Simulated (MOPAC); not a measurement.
**BGeH5O3 (SMILES OB(O)[O][GeH3]) at AM1**

What is the adiabatic ionisation energy of BGeH5O3 at AM1? 

The results are computed with MOPAC 23.2.5.

1 further run of the same task is left out (set aside as unsound or not needed).

## 1. Starting point

BGeH5O3 has 10 atoms, charge 0, and is taken as a singlet. As SMILES, `OB(O)[O][GeH3]`. All atoms were displaced at random from a relaxed shape. The run starts from this shape.

Bond lengths: O1–B2 1.352 Å, B2–O3 1.363 Å, B2–O4 1.365 Å, O4–Ge5 1.802 Å, O1–H6 0.960 Å, O3–H7 0.969 Å, Ge5–H8 1.519 Å, Ge5–H9 1.530 Å, Ge5–H10 1.536 Å. Some angles: O1–B2–O3 119.7°, O1–B2–O4 119.8°, O3–B2–O4 120.5°, B2–O4–Ge5 123.0°, B2–O1–H6 111.1°, B2–O3–H7 112.2°, O4–Ge5–H8 107.6°, O4–Ge5–H9 109.5°, O4–Ge5–H10 102.7°, H8–Ge5–H9 112.2°.

## 2. A structure relaxation at AM1

run.mop

```
CYCLES=300 PRECISE GNORM=0.05 GRADIENTS DISP AM1 AUX(PRECISION=6) T=10M THREADS=1
job BGeH5O3

O     -1.020654 +1    -0.356887 +1    -1.190725 +1
B      0.300867 +1    -0.153931 +1    -0.992651 +1
O      1.162632 +1    -0.238838 +1    -2.045360 +1
O      0.760147 +1     0.148034 +1     0.256494 +1
Ge    -0.315675 +1     0.261932 +1     1.697245 +1
H     -1.206009 +1    -0.549780 +1    -2.112406 +1
H      2.082709 +1    -0.095553 +1    -1.778198 +1
H     -1.295446 +1     1.396494 +1     1.449735 +1
H     -1.024616 +1    -1.076943 +1     1.911655 +1
H      0.670927 +1     0.579658 +1     2.830924 +1
```

On the command line:

```sh
$ mopac run.mop
```

run.out, shortened:

```text
MOPAC v23.2.5
AM1 CALCULATION RESULTS
[...]
 *  GNORM      - EXIT WHEN GRADIENT NORM DROPS BELOW 0.050
[...]
           Empirical Formula: H5 O3 B Ge  =    10 atoms
      MOLECULAR POINT GROUP   :   Cs
[...]
 CYCLE:     1 TIME:   0.004 TIME LEFT: 10.00M  GRAD.:   114.094 HEAT: -231.1911
[...]
 CYCLE:    38 TIME:   0.000 TIME LEFT: 10.00M  GRAD.:     0.045 HEAT: -236.6703
[...]
     SCF FIELD WAS ACHIEVED
[...]
                              SUM =       -236.67031 KCAL/MOL = FINAL HEAT OF FORMATION
          TOTAL ENERGY            =      -1186.77998 EV
          ELECTRONIC ENERGY       =      -3393.49508 EV
          CORE-CORE REPULSION     =       2206.71509 EV
          COSMO AREA              =        125.40 SQUARE ANGSTROMS
          COSMO VOLUME            =        114.65 CUBIC ANGSTROMS
          GRADIENT NORM           =          0.04526          =       0.01431 PER ATOM
          IONIZATION POTENTIAL    =         11.316316 EV
          HOMO LUMO ENERGIES (EV) =        -11.316  0.444
          NO. OF FILLED LEVELS    =         15
          MOLECULAR WEIGHT        =        136.4377         POINT GROUP:  Cs
[...]
                             CARTESIAN COORDINATES
   1    O       -0.999365718    -0.332281751    -1.054045380
   2    B        0.338831314    -0.140744118    -0.945643641
   3    O        1.103502990    -0.247474080    -2.057120725
   4    O        0.881083580     0.145029933     0.229218038
   5   Ge       -0.353628682     0.252394753     1.652532972
   6    H       -1.178623089    -0.526201812    -1.977911376
   7    H        2.006844552    -0.079137689    -1.774458142
   8    H       -1.310944528     1.407740560     1.315250465
   9    H       -1.025289909    -1.126986293     1.759925079
  10    H        0.602269606     0.564557158     2.815376212
           Empirical Formula: H5 O3 B Ge  =    10 atoms
[...]
              NET ATOMIC CHARGES AND DIPOLE CONTRIBUTIONS
  ATOM NO.   TYPE          CHARGE      No. of ELECS.   s-Pop       p-Pop
    1          O          -0.332167        6.3322     1.84250     4.48967
    2          B           0.199600        2.8004     1.06616     1.73424
    3          O          -0.316554        6.3166     1.84489     4.47167
    4          O          -0.474562        6.4746     1.86196     4.61261
    5         Ge           0.849455        3.1505     0.90755     2.24300
    6          H           0.241712        0.7583     0.75829
    7          H           0.239697        0.7603     0.76030
    8          H          -0.136625        1.1366     1.13663
    9          H          -0.135801        1.1358     1.13580
   10          H          -0.134754        1.1348     1.13475
 DIPOLE           X         Y         Z       TOTAL
 POINT-CHG.    -1.128     0.215     1.950     2.263
 HYBRID         0.640    -0.057    -0.760     0.996
 SUM           -0.488     0.157     1.190     1.296
[...]
 * JOB ENDED NORMALLY *
[...]
```

Run time: 0.12 s. Hardware: 1 thread of Arm Neoverse V1, shared host.

Steps, from the record of the run:

| step | energy from the first frame kept (eV) | largest force (eV/Å) |
| --- | --- | --- |
| 0 | 0.0000 | 3.9107 |
| 2 | -0.1508 | 1.0135 |
| 4 | -0.1952 | 0.4639 |
| 6 | -0.2069 | 0.8342 |
| 8 | -0.2226 | 0.3146 |
| 10 | -0.2283 | 0.1325 |
| 12 | -0.2315 | 0.0979 |
| 14 | -0.2333 | 0.0861 |
| 16 | -0.2363 | 0.1010 |
| 18 | -0.2371 | 0.0482 |
| 20 | -0.2374 | 0.0257 |
| 22 | -0.2376 | 0.0092 |
| 24 | -0.2376 | 0.0036 |
| 26 | -0.2376 | 0.0019 |
| 28 | -0.2376 | 0.0014 |
| 30 | -0.2376 | 0.0011 |
| 32 | -0.2376 | 0.0013 |
| 34 | -0.2376 | 0.0020 |
| 36 | -0.2376 | 0.0013 |
| 37 | -0.2376 | 0.0012 |

After the run. Bond lengths: O1–B2 1.356 Å, B2–O3 1.353 Å, B2–O4 1.325 Å, O4–Ge5 1.887 Å, O1–H6 0.961 Å, O3–H7 0.961 Å, Ge5–H8 1.538 Å, Ge5–H9 1.538 Å, Ge5–H10 1.537 Å. Some angles: O1–B2–O3 118.7°, O1–B2–O4 120.3°, O3–B2–O4 120.9°, B2–O4–Ge5 114.4°, B2–O1–H6 106.8°, B2–O3–H7 106.0°, O4–Ge5–H8 106.5°, O4–Ge5–H9 106.7°, O4–Ge5–H10 100.1°, H8–Ge5–H9 114.7°.

## 3. The doublet cation: a geometry optimisation at AM1

bgeh5o3.mop

```
DOUBLET DISP UHF GNORM=0.05 CHARGE=1 CYCLES=300 AM1 AUX(PRECISION=6) THREADS=1
BGeH5O3

O     -0.999366 +1    -0.332282 +1    -1.054045 +1
B      0.338831 +1    -0.140744 +1    -0.945644 +1
O      1.103503 +1    -0.247474 +1    -2.057121 +1
O      0.881084 +1     0.145030 +1     0.229218 +1
Ge    -0.353629 +1     0.252395 +1     1.652533 +1
H     -1.178623 +1    -0.526202 +1    -1.977911 +1
H      2.006845 +1    -0.079138 +1    -1.774458 +1
H     -1.310945 +1     1.407741 +1     1.315250 +1
H     -1.025290 +1    -1.126986 +1     1.759925 +1
H      0.602270 +1     0.564557 +1     2.815376 +1
```

On the command line:

```sh
$ mopac bgeh5o3.mop
```

bgeh5o3.out:

```text
MOPAC v23.2.5
AM1 CALCULATION RESULTS

 *  AM1        - The AM1 Hamiltonian to be used
 *  DOUBLET    - SPIN STATE DEFINED AS A DOUBLET
 *  UHF        - UNRESTRICTED HARTREE-FOCK CALCULATION
 *
 *
 *
 *                 CHARGE ON SYSTEM = +1
 *
 *
 *
 *  THREADS=1  - MULTI-THREADING NOT USED
 *  CYCLES=    - DO A MAXIMUM OF 300 STEPS
 *  GNORM      - EXIT WHEN GRADIENT NORM DROPS BELOW 0.050
 *  AUX        - OUTPUT AUXILIARY INFORMATION
 *  DISP       - PRINT DISPERSION AND HYDROGEN BOND ENERGIES
DOUBLET DISP UHF GNORM=0.05 CHARGE=1 CYCLES=300 AM1 AUX(PRECISION=6) THREADS=1
 BGeH5O3

   ATOM   CHEMICAL          X               Y               Z
  NUMBER   SYMBOL      (ANGSTROMS)     (ANGSTROMS)     (ANGSTROMS)

     1       O         -0.99936600  *  -0.33228200  *  -1.05404500  *
     2       B          0.33883100  *  -0.14074400  *  -0.94564400  *
     3       O          1.10350300  *  -0.24747400  *  -2.05712100  *
     4       O          0.88108400  *   0.14503000  *   0.22921800  *
     5      Ge         -0.35362900  *   0.25239500  *   1.65253300  *
     6       H         -1.17862300  *  -0.52620200  *  -1.97791100  *
     7       H          2.00684500  *  -0.07913800  *  -1.77445800  *
     8       H         -1.31094500  *   1.40774100  *   1.31525000  *
     9       H         -1.02529000  *  -1.12698600  *   1.75992500  *
    10       H          0.60227000  *   0.56455700  *   2.81537600  *

          CARTESIAN COORDINATES

    NO.       ATOM           X           Y           Z

     1         O         -0.9994     -0.3323     -1.0540
     2         B          0.3388     -0.1407     -0.9456
     3         O          1.1035     -0.2475     -2.0571
     4         O          0.8811      0.1450      0.2292
     5        Ge         -0.3536      0.2524      1.6525
     6         H         -1.1786     -0.5262     -1.9779
     7         H          2.0068     -0.0791     -1.7745
     8         H         -1.3109      1.4077      1.3153
     9         H         -1.0253     -1.1270      1.7599
    10         H          0.6023      0.5646      2.8154

           Empirical Formula: H5 O3 B Ge  =    10 atoms

      MOLECULAR POINT GROUP   :   Cs

 DOUBLET STATE CALCULATION

          UHF CALCULATION, NO. OF ALPHA ELECTRONS =   15
                           NO. OF BETA  ELECTRONS =   14

          Geometry optimization using EF

          DIAGONAL MATRIX USED AS START HESSIAN

 CYCLE:     1 TIME:   0.031 TIME LEFT:  2.00D  GRAD.:   148.277 HEAT:  14.70846
 CYCLE:     2 TIME:   0.008 TIME LEFT:  2.00D  GRAD.:    94.093 HEAT:  11.34520
 CYCLE:     3 TIME:   0.000 TIME LEFT:  2.00D  GRAD.:   105.702 HEAT:  11.08298
 CYCLE:     4 TIME:   0.004 TIME LEFT:  2.00D  GRAD.:    58.380 HEAT:  9.287164
 CYCLE:     5 TIME:   0.004 TIME LEFT:  2.00D  GRAD.:    33.059 HEAT:  8.206340
 CYCLE:     6 TIME:   0.004 TIME LEFT:  2.00D  GRAD.:    22.376 HEAT:  7.906296
 CYCLE:     7 TIME:   0.004 TIME LEFT:  2.00D  GRAD.:    28.996 HEAT:  7.799976
 CYCLE:     8 TIME:   0.000 TIME LEFT:  2.00D  GRAD.:    30.180 HEAT:  7.714364
 CYCLE:     9 TIME:   0.004 TIME LEFT:  2.00D  GRAD.:    11.995 HEAT:  7.451832
 CYCLE:    10 TIME:   0.000 TIME LEFT:  2.00D  GRAD.:     7.073 HEAT:  7.386955
 CYCLE:    11 TIME:   0.004 TIME LEFT:  2.00D  GRAD.:     5.580 HEAT:  7.350711
 CYCLE:    12 TIME:   0.000 TIME LEFT:  2.00D  GRAD.:     4.260 HEAT:  7.315351
 CYCLE:    13 TIME:   0.004 TIME LEFT:  2.00D  GRAD.:     3.394 HEAT:  7.289813
 CYCLE:    14 TIME:   0.000 TIME LEFT:  2.00D  GRAD.:     1.523 HEAT:  7.266909
 CYCLE:    15 TIME:   0.004 TIME LEFT:  2.00D  GRAD.:     0.840 HEAT:  7.263494
 CYCLE:    16 TIME:   0.000 TIME LEFT:  2.00D  GRAD.:     0.709 HEAT:  7.262348
 CYCLE:    17 TIME:   0.004 TIME LEFT:  2.00D  GRAD.:     0.714 HEAT:  7.261500
 CYCLE:    18 TIME:   0.000 TIME LEFT:  2.00D  GRAD.:     0.912 HEAT:  7.260428
 CYCLE:    19 TIME:   0.004 TIME LEFT:  2.00D  GRAD.:     0.526 HEAT:  7.259674
 CYCLE:    20 TIME:   0.004 TIME LEFT:  2.00D  GRAD.:     0.239 HEAT:  7.259003
 CYCLE:    21 TIME:   0.000 TIME LEFT:  2.00D  GRAD.:     0.229 HEAT:  7.258749
 CYCLE:    22 TIME:   0.004 TIME LEFT:  2.00D  GRAD.:     0.305 HEAT:  7.258589
 CYCLE:    23 TIME:   0.000 TIME LEFT:  2.00D  GRAD.:     0.230 HEAT:  7.258443
 CYCLE:    24 TIME:   0.004 TIME LEFT:  2.00D  GRAD.:     0.311 HEAT:  7.257804
 CYCLE:    25 TIME:   0.004 TIME LEFT:  2.00D  GRAD.:     0.145 HEAT:  7.257399
 CYCLE:    26 TIME:   0.000 TIME LEFT:  2.00D  GRAD.:     0.093 HEAT:  7.257261
 CYCLE:    27 TIME:   0.004 TIME LEFT:  2.00D  GRAD.:     0.095 HEAT:  7.257227
 CYCLE:    28 TIME:   0.000 TIME LEFT:  2.00D  GRAD.:     0.086 HEAT:  7.257206
 CYCLE:    29 TIME:   0.004 TIME LEFT:  2.00D  GRAD.:     0.088 HEAT:  7.257189
 CYCLE:    30 TIME:   0.000 TIME LEFT:  2.00D  GRAD.:     0.075 HEAT:  7.257180
 CYCLE:    31 TIME:   0.004 TIME LEFT:  2.00D  GRAD.:     0.052 HEAT:  7.257165
 CYCLE:    32 TIME:   0.000 TIME LEFT:  2.00D  GRAD.:     0.041 HEAT:  7.257150

     GRADIENT =  0.04101 IS LESS THAN CUTOFF =  0.05000

 -------------------------------------------------------------------------------
 DOUBLET DISP UHF GNORM=0.05 CHARGE=1 CYCLES=300 AM1 AUX(PRECISION=6) THREADS=1
 BGeH5O3

     GEOMETRY OPTIMISED USING EIGENVECTOR FOLLOWING (EF).
     SCF FIELD WAS ACHIEVED

                              AM1 CALCULATION

          FINAL HEAT OF FORMATION =          7.25715 KCAL/MOL =      30.36391 KJ/MOL

          TOTAL ENERGY            =     -27123.86913 KCAL/MOL = ELECTRONIC ENERGY + CORE-CORE REPULSION
          ENERGY OF ATOMS         =      27131.12628 KCAL/MOL
                              SUM =          7.25715 KCAL/MOL
          DISPERSION ENERGY       =          0.00000 KCAL/MOL
                              SUM =          7.25715 KCAL/MOL = FINAL HEAT OF FORMATION

          TOTAL ENERGY            =      -1176.20229 EV
          ELECTRONIC ENERGY       =      -3363.66173 EV
          CORE-CORE REPULSION     =       2187.45944 EV
          COSMO AREA              =        126.74 SQUARE ANGSTROMS
          COSMO VOLUME            =        115.93 CUBIC ANGSTROMS

          GRADIENT NORM           =          0.04101          =       0.01297 PER ATOM
          IONIZATION POTENTIAL    =         16.746774 EV
          ALPHA SOMO LUMO (EV)    =        -16.921 -6.152
          BETA  SOMO LUMO (EV)    =        -16.747 -9.149
          NO. OF ALPHA ELECTRONS  =         15
          NO. OF BETA  ELECTRONS  =         14
          MOLECULAR WEIGHT        =        136.4377         POINT GROUP:  Cs

          MOLECULAR DIMENSIONS (Angstroms)

            Atom       Atom       Distance
            H    10    H     6     5.31066
            H     7    H     9     4.41702
            H     7    H     8     2.47346

          SCF CALCULATIONS        =         35

          WALL-CLOCK TIME         =      0.113 SECONDS
          COMPUTATION TIME        =      0.114 SECONDS

   ATOM   CHEMICAL          X               Y               Z
  NUMBER   SYMBOL      (ANGSTROMS)     (ANGSTROMS)     (ANGSTROMS)

     1       O         -0.98741760  *  -0.33549064  *  -1.06184926  *
     2       B          0.32670505  *  -0.16423988  *  -1.06019476  *
     3       O          1.14943053  *  -0.24111963  *  -2.08346616  *
     4       O          0.83095974  *   0.13573165  *   0.24377369  *
     5      Ge         -0.35479113  *   0.26577724  *   1.72522048  *
     6       H         -1.27616913  *  -0.53669010  *  -1.96767701  *
     7       H          2.05974916  *  -0.07189864  *  -1.79633422  *
     8       H         -1.30376641  *   1.39873867  *   1.21623478  *
     9       H         -1.02911451  *  -1.14299225  *   1.67365208  *
    10       H          0.66224782  *   0.58070681  *   2.84865580  *

                             CARTESIAN COORDINATES

   1    O       -0.987417596    -0.335490640    -1.061849260
   2    B        0.326705047    -0.164239877    -1.060194758
   3    O        1.149430529    -0.241119633    -2.083466157
   4    O        0.830959739     0.135731652     0.243773695
   5   Ge       -0.354791130     0.265777237     1.725220476
   6    H       -1.276169134    -0.536690104    -1.967677014
   7    H        2.059749159    -0.071898639    -1.796334217
   8    H       -1.303766413     1.398738667     1.216234780
   9    H       -1.029114509    -1.142992254     1.673652082
  10    H        0.662247824     0.580706807     2.848655795

           Empirical Formula: H5 O3 B Ge  =    10 atoms

      MOLECULAR POINT GROUP   :   Cs

          ALPHA EIGENVALUES
 -45.30033 -43.09637 -42.89230 -27.81404 -25.38059 -24.47957 -22.96467 -21.08709
 -20.79865 -20.29635 -20.01210 -19.25290 -18.11625 -16.97536 -16.92068  -6.15245
  -4.63284  -4.27583  -3.70565  -3.00267  -2.39637  -1.28772  -0.26707   1.47704
   2.40873

           BETA EIGENVALUES
 -44.48906 -42.82042 -40.87470 -27.52186 -25.25345 -24.18338 -20.73159 -20.64872
 -20.56765 -20.08967 -19.01504 -17.81343 -16.88032 -16.74677  -9.14852  -5.90262
  -4.32414  -4.17477  -3.51086  -2.89811  -2.01957  -1.19061  -0.23886   1.53914
   2.42790

              NET ATOMIC CHARGES AND DIPOLE CONTRIBUTIONS

  ATOM NO.   TYPE          CHARGE      No. of ELECS.   s-Pop       p-Pop
    1          O          -0.280618        6.2806     1.83470     4.44592
    2          B           0.261228        2.7388     1.06460     1.67417
    3          O          -0.212550        6.2126     1.83365     4.37890
    4          O          -0.139450        6.1394     1.88625     4.25320
    5         Ge           0.777899        3.2221     0.98730     2.23480
    6          H           0.311444        0.6886     0.68856
    7          H           0.292003        0.7080     0.70800
    8          H           0.007131        0.9929     0.99287
    9          H           0.007127        0.9929     0.99287
   10          H          -0.024214        1.0242     1.02421
 DIPOLE           X         Y         Z       TOTAL
 POINT-CHG.    -0.237     0.056     0.374     0.447
 HYBRID         0.704    -0.023    -0.620     0.938
 SUM            0.466     0.032    -0.245     0.528

          ATOMIC ORBITAL ELECTRON POPULATIONS

     Atom    s        px        py        pz
    1  O   1.83470   1.27230   1.77832   1.39530
    2  B   1.06460   0.66229   0.43359   0.57830
    3  O   1.83365   1.25381   1.75875   1.36634
    4  O   1.88625   1.71813   1.14856   1.38651
    5 Ge   0.98730   0.73109   0.90000   0.60372
    6  H   0.68856
    7  H   0.70800
    8  H   0.99287
    9  H   0.99287
   10  H   1.02421

                    (SZ)    =    0.500000
                    (S**2)  =    0.766783

          ATOMIC ORBITAL SPIN POPULATIONS

    Atom   Total    s     px     py     pz
         Atomic
    1  O  0.0268 -0.000 -0.001  0.026  0.002
    2  B -0.0440 -0.006 -0.003 -0.021 -0.015
    3  O  0.0361  0.001  0.002  0.036 -0.003
    4  O  0.8701  0.013  0.030  0.773  0.054
    5 Ge -0.1364 -0.033 -0.040 -0.039 -0.025
    6  H -0.0029 -0.003
    7  H -0.0015 -0.001
    8  H  0.1256  0.126
    9  H  0.1220  0.122
   10  H  0.0040  0.004

 *                    *
 * JOB ENDED NORMALLY *
 *                    *

 TOTAL JOB TIME:             0.12 SECONDS

 == MOPAC DONE ==
```

It took 0.14 s on 1 thread of Arm Neoverse V1, shared host.

Steps, from the record of the run:

| step | energy from the first frame kept (eV) | largest force (eV/Å) |
| --- | --- | --- |
| 0 | 0.0000 | 4.9132 |
| 2 | -0.1572 | 3.3609 |
| 4 | -0.2820 | 0.7832 |
| 6 | -0.2996 | 0.7682 |
| 8 | -0.3147 | 0.3788 |
| 10 | -0.3191 | 0.1289 |
| 12 | -0.3217 | 0.0706 |
| 14 | -0.3228 | 0.0182 |
| 16 | -0.3229 | 0.0233 |
| 18 | -0.3230 | 0.0148 |
| 20 | -0.3231 | 0.0066 |
| 22 | -0.3231 | 0.0055 |
| 24 | -0.3231 | 0.0031 |
| 26 | -0.3231 | 0.0021 |
| 28 | -0.3231 | 0.0019 |
| 30 | -0.3231 | 0.0011 |
| 31 | -0.3231 | 0.0012 |

After the run. Bond lengths: O1–B2 1.325 Å, B2–O3 1.315 Å, B2–O4 1.430 Å, O4–Ge5 1.902 Å, O1–H6 0.972 Å, O3–H7 0.969 Å, Ge5–H8 1.563 Å, Ge5–H9 1.563 Å, Ge5–H10 1.548 Å. Some angles: O1–B2–O3 127.7°, O1–B2–O4 112.2°, O3–B2–O4 120.1°, B2–O4–Ge5 120.3°, B2–O1–H6 108.8°, B2–O3–H7 110.3°, O4–Ge5–H8 100.0°, O4–Ge5–H9 100.5°, O4–Ge5–H10 99.8°, H8–Ge5–H9 112.4°.

## 4. Results

Level: AM1.

| quantity | value |
| --- | --- |
| run 1, AM1: total energy at the end | -43.61336 Eh |
| run 1, AM1: dipole moment | 1.30 D |
| run 1, AM1: HOMO energy | -11.32 eV |
| run 1, AM1: LUMO energy | 0.44 eV |
| run 1, AM1: HOMO–LUMO gap | 11.76 eV |
| run 1, AM1: heat of formation | -236.7 kcal/mol |
| doublet cation: total energy at the end | -43.22464 Eh |
| doublet cation: HOMO energy (over α and β) | -16.75 eV |
| doublet cation: LUMO energy (over α and β) | -9.15 eV |
| doublet cation: heat of formation | 7.3 kcal/mol |
| doublet cation: ⟨S²⟩ | 0.767 |
| adiabatic ionisation energy (to the doublet cation, no zero-point term) | 10.578 eV |

**Reading.** The adiabatic ionisation energy (to the doublet cation, no zero-point term) is 10.58 eV (244 kcal/mol). The optimisation (run 1, AM1) took 37 steps and changed the energy by -0.238 eV. The optimisation (doublet cation) took 31 steps and changed the energy by -0.323 eV.
